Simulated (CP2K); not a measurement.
## MgO2 under changes of volume

One of the cells (10.390 Å³/atom); the others are scaled copies at fixed shape and fractional positions:

```
Mg O
1.0
     3.95494    0.00000    0.00000
     2.65264    2.93344    0.00000
     2.65264    1.17764    2.68667
Mg O
1 2
Direct
  0.00000 0.00000 0.00000
  0.57121 0.57121 0.57121
  0.42879 0.42879 0.42879
```

The cell comes from a database or a generator and needn't be the stable form of this composition.

| Property | Result |
| --- | --- |
| Program | CP2K 2026.2 |
| Functional | PBEsol |
| Potentials or basis | POTENTIAL_UZH Mg GTH-PBE-q10, O GTH-PBE-q6; TZVP-MOLOPT-PBE-GTH basis |
| Density cutoff | 19048 eV |
| k mesh | 10 × 10 × 10 |
| Occupations | fermi-dirac, width 0.05 eV |
| Spin | no spin polarisation |

```csv
volume (Å³/atom),energy over the lowest point (meV/atom),pressure (GPa),gap on the mesh (eV),largest force (eV/Å)
9.766,11.25,7.6,2.55,0.246
9.974,3.58,4.3,2.41,0.125
10.182,0.00,1.3,2.28,0.012
10.390,?,?,?,?
10.598,3.53,-3.8,2.04,0.192
10.805,10.53,-6.1,1.93,0.284
11.013,19.70,-8.0,1.82,0.369
```

Q: What does the run at 10.390 Å³/atom give?

A: Energy over the lowest point 0.11 meV/atom; pressure -1.4 GPa; gap on the mesh 2.16 eV; largest force 0.094 eV/Å.

Worked out: A Birch-Murnaghan fit of order 3 (a polynomial in V^(-2/3)) to the other rows has its minimum at 10.28 Å³/atom with B0 = V·E''(V) = 136 GPa and B' = 3.8 at fixed shape and positions, which overstates the stiffness. It gives 0.14 meV/atom at 10.390 Å³/atom, against the run's 0.11, and -dE/dV = -1.5 GPa, against -1.4. A straight line through the other rows of the gap, of slope -6.05 eV per unit of ln V (its deformation potential), gives 2.17 eV, against the run's 2.16.

Energies are extrapolated to zero smearing.

Caveats: the potentials were made for another functional, which shifts forces and pressure; the basis of atomic orbitals isn't converged, which shifts pressures, moduli and gaps.

A mesh can miss the band edges.

Cost: 7 timed runs behind this (PBEsol single point; inputs of 3 atoms) needed 38 to 46 s of wall time each (median 40 s), on one thread of Arm Neoverse V2. Launch command: `OMP_NUM_THREADS=1 cp2k.psmp -i mgo2_eos.inp -o mgo2_eos.out`. The hosts were shared, so the times are rough.
